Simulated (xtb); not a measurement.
**CH3ClInO (SMILES C[O][In][Cl]): GFN0-xTB**

What is the vertical doublet–quartet gap of CH3ClInO at GFN0-xTB? 

Program for the calculation: xtb 6.7.1.

20 further runs of the same task are left out: 20 set aside as unsound or not needed.

## Step 1: The molecule

CH3ClInO: 7 atoms, total charge 0, spin state doublet. As SMILES, `C[O][In][Cl]`. Geometry: a GFN2-xTB relaxation, a rough one for these elements and not checked as a minimum. This is one conformer, not always the lowest.

Bond lengths: C1–O2 1.377 Å, O2–In3 2.111 Å, In3–Cl4 2.413 Å, C1–H5 1.101 Å, C1–H6 1.097 Å, C1–H7 1.099 Å. Angles: C1–O2–In3 143.0°, O2–In3–Cl4 106.2°, O2–C1–H5 107.3°, O2–C1–H6 112.3°, O2–C1–H7 112.3°, H5–C1–H6 107.9°, H5–C1–H7 107.0°, H6–C1–H7 109.9°.

## Step 2: Energy and gradient at GFN0-xTB

in.coord reads:

```
$coord angs
     0.0867400     1.1683600     0.2082900  C
    -0.1141300    -0.1410400    -0.1669400  O
     0.6095400    -2.1042100     0.1109000  In
    -0.9472200    -3.5625700    -1.0168900  Cl
    -0.5811700     1.7905300    -0.4072600  H
    -0.1667200     1.3423500     1.2617700  H
     1.1129600     1.5065900     0.0101300  H
$end
```

The run is started by

```console
$ xtb --json --gfn 0 -u 1 --grad -- in.coord > xtb.out
```

What it wrote:

```text
* xtb version 6.7.1
[...]
          :  # basis functions                  34          :
[...]
          :  # electrons                        23          :
[...]
 Zeroth order Hamiltonian       ...        0 min,  0.000 sec ( 14.010%)
[...]
         ::                     SUMMARY                     ::
         :::::::::::::::::::::::::::::::::::::::::::::::::::::
         :: total energy             -12.599009594692 Eh    ::
         :: gradient norm              0.031680505001 Eh/a0 ::
         :: HOMO-LUMO gap              6.159056853779 eV    ::
         ::.................................................::
         :: H0 energy                -12.586825536549 Eh    ::
         :: repulsion energy           0.063752910348 Eh    ::
         :: electrostat energy        -0.062542415005 Eh    ::
         :: -> Gsolv                   0.000000000000 Eh    ::
         ::    -> Gsasa                0.000000000000 Eh    ::
         ::    -> Gshift               0.000000000000 Eh    ::
         :: dispersion energy         -0.001410457011 Eh    ::
         :: short-range corr.         -0.011984096476 Eh    ::
         :: add. restraining           0.000000000000 Eh    ::
         :: total charge               0.000000000000 e     ::
         :::::::::::::::::::::::::::::::::::::::::::::::::::::
[...]
        12        1.0000           -0.3837469             -10.4423 (HOMO)
        13                         -0.1574058              -4.2832 (LUMO)
[...]
     #   Z          covCN         q      C6AA      α(0)
     1   6          3.630    -0.036    24.134     7.149
     2   8          1.583    -0.373    20.232     6.082
     3  49          1.517     0.393   418.172    45.894
     4  17          0.779    -0.245   104.765    15.645
     5   1          0.923     0.100     1.786     2.090
     6   1          0.924     0.083     1.949     2.183
     7   1          0.923     0.079     1.987     2.205
[...]
     #   Z sym  total        # sym  WBO       # sym  WBO       # sym  WBO
 ---------------------------------------------------------------------------
     1   6      3.949 --     2      1.026     6      0.972     7      0.967
                             5      0.954
     2   8      1.896 --     1      1.026     3      0.677     4      0.131
     3  49      1.415 --     4      0.683     2      0.677
     4  17      0.821 --     3      0.683     2      0.131
     5   1      0.993 --     1      0.954
     6   1      0.995 --     1      0.972
     7   1      0.992 --     1      0.967
 ---------------------------------------------------------------------------
[...]
          | TOTAL ENERGY              -12.599009594692 Eh   |
          | GRADIENT NORM               0.031680505001 Eh/α |
          | HOMO-LUMO GAP               6.159056853779 eV   |
           -------------------------------------------------
[...]
```

Standard error:

```text
normal termination of xtb
```

It took 0.027 s on 1 thread of Arm Neoverse N1, shared host.

## Step 3: The quartet, same level

in.coord is that of step 2.

The run is started by

```console
$ xtb in.coord --grad --uhf 3 --gfn0 --json > xtb.out
```

What it wrote (excerpt; [...] marks lines left out):

```text
* xtb version 6.7.1
[...]
          :  # basis functions                  34          :
[...]
          :  # electrons                        23          :
[...]
 Zeroth order Hamiltonian       ...        0 min,  0.000 sec ( 15.472%)
[...]
         ::                     SUMMARY                     ::
         :::::::::::::::::::::::::::::::::::::::::::::::::::::
         :: total energy             -12.339665624479 Eh    ::
         :: gradient norm              0.065040840341 Eh/a0 ::
         :: HOMO-LUMO gap              0.231402939300 eV    ::
         ::.................................................::
         :: H0 energy                -12.327481566336 Eh    ::
         :: repulsion energy           0.063752910348 Eh    ::
         :: electrostat energy        -0.062542415005 Eh    ::
         :: -> Gsolv                   0.000000000000 Eh    ::
         ::    -> Gsasa                0.000000000000 Eh    ::
         ::    -> Gshift               0.000000000000 Eh    ::
         :: dispersion energy         -0.001410457011 Eh    ::
         :: short-range corr.         -0.011984096476 Eh    ::
         :: add. restraining           0.000000000000 Eh    ::
         :: total charge               0.000000000000 e     ::
         :::::::::::::::::::::::::::::::::::::::::::::::::::::
[...]
        13        0.9887           -0.1574058              -4.2832 (HOMO)
        14        0.0113           -0.1489019              -4.0518 (LUMO)
[...]
     #   Z sym  total        # sym  WBO       # sym  WBO       # sym  WBO
 ---------------------------------------------------------------------------
     1   6      3.944 --     2      1.133     5      0.951     7      0.920
                             6      0.900
     2   8      2.013 --     1      1.133     3      0.608     4      0.132
     3  49      1.479 --     4      0.744     2      0.608
     4  17      0.885 --     3      0.744     2      0.132
     5   1      0.994 --     1      0.951
     6   1      1.027 --     1      0.900
     7   1      0.987 --     1      0.920
 ---------------------------------------------------------------------------
[...]
          | TOTAL ENERGY              -12.339665624479 Eh   |
          | GRADIENT NORM               0.065040840341 Eh/α |
          | HOMO-LUMO GAP               0.231402939300 eV   |
           -------------------------------------------------
[...]
```

Standard error:

```text
normal termination of xtb
```

Wall time 0.03 s (1 thread of Arm Neoverse N1, shared host).

## Step 4: Results

Level: GFN0-xTB.

| quantity | value |
| --- | --- |
| doublet: total energy | -12.59901 Eh |
| doublet: dipole moment | 6.22 D |
| doublet: HOMO energy (partly filled) | -10.44 eV |
| doublet: LUMO energy | -4.28 eV |
| doublet: dispersion energy | -3.70 kJ/mol |
| doublet: largest force on an atom | 1.003 eV/Å |
| doublet: mean polarisability (D4 model) | 81.2 bohr³ |
| quartet: total energy | -12.33967 Eh |
| quartet: dipole moment | 11.13 D |
| quartet: HOMO energy (partly filled) | -4.28 eV |
| quartet: LUMO energy | -4.05 eV |
| quartet: dispersion energy | -3.70 kJ/mol |
| quartet: largest force on an atom | 2.175 eV/Å |
| quartet: mean polarisability (D4 model) | 81.2 bohr³ |
| vertical energy of the quartet above the doublet | 7.057 eV |

The method runs without spin polarisation, so open shells lack the exchange term that lowers high spin: such gaps come out too high and can have the wrong sign. The largest force (doublet) is 1.00 eV/Å: the shape isn't a stationary point for this species at this level. At this shape the quartet lies 7.06 eV (163 kcal/mol) above the doublet.
